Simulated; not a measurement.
# PrTaH2: the cost of one run

Computed with an electronic-structure code (DFT PBE, scalar-relativistic, plane waves, PAW; 4f electrons in the core of a trivalent norm-conserving potential, unless a step's input says otherwise).

**1. The system as given**

It takes space group Amm2 (No. 38, orthorhombic). Conventional cell: a = 3.689 Å, b = 4.511 Å, c = 6.036 Å, α = 90.00°, β = 90.00°, γ = 90.00°. Pr (site symmetry mm2) has 8 H at 2.68 to 2.70 Å and 6 Ta at 2.99 Å in its first shell of neighbours. Ta (site symmetry mm2) is surrounded by 4 H at 1.95 to 1.99 Å. Around H (site symmetry m) lie 1 H at 1.37 Å and 2 Ta at 1.95 to 1.99 Å.

Structure file:

```cif
data_structure
_symmetry_space_group_name_H-M 'Amm2'
_symmetry_Int_Tables_number 38
_cell_length_a 3.6889
_cell_length_b 4.5114
_cell_length_c 6.0363
_cell_angle_alpha 90.000
_cell_angle_beta 90.000
_cell_angle_gamma 90.000
_cell_volume 100.46
loop_
_atom_site_label
_atom_site_type_symbol
_atom_site_symmetry_multiplicity
_atom_site_Wyckoff_symbol
_atom_site_fract_x
_atom_site_fract_y
_atom_site_fract_z
_atom_site_occupancy
Pr1 Pr 2 a 0.00000 0.50000 0.50035 1
Ta1 Ta 2 b 0.50000 0.50000 0.11113 1
H1 H 4 e 0.50000 0.65210 0.80176 1
```

The cell is invented: species swapped into a database cell of GdNiC2 (Amm2, No. 38), with Pr on the Gd sites, Ta on the Ni sites and H on the C sites. The dimensions are guesses.

**2. A first look at the guess**

The input, input.yaml:

```yaml
crystal:
  lattice:
    - [3.6888681, 0.0, 0.0]
    - [0.0, 2.25569518, 3.01814898]
    - [0.0, -2.25569518, 3.01814898]
  atoms:
    - { symbol: Pr, position: [0.0, 0.00035411, 0.00035411] }
    - { symbol: Ta, position: [0.5, 0.61113, 0.61113] }
    - { symbol: H, position: [0.5, 0.45385888, 0.14965548] }
    - { symbol: H, position: [0.5, 0.14965548, 0.45385888] }
basis:
  ecutwfc: 660
kpoints:
  mp_grid: { grid: [6, 6, 6] }
hamiltonian:
  xc: pbe
  pseudopotentials:
    kind: paw
    paw: { Pr: "pseudopotentials/pbe/nc/lanthanide_3plus/Pr.nc.paw" }
scf:
  occupations: { method: gaussian, width: 0.1 }
  lower_state_search: "off"
output:
  forces: true
  stress: true
  eigenvalues: true
```

Run with:

```console
$ dft run input.yaml --threads 1 --pin off --max-ram 2560MiB --backend cpu --events-out ev --progress --plain --runs-dir out
```

Q: Estimate wall time and peak memory on 1 thread of Arm Neoverse V1, shared host.

About 10 s, with a peak of 0.36 GiB.
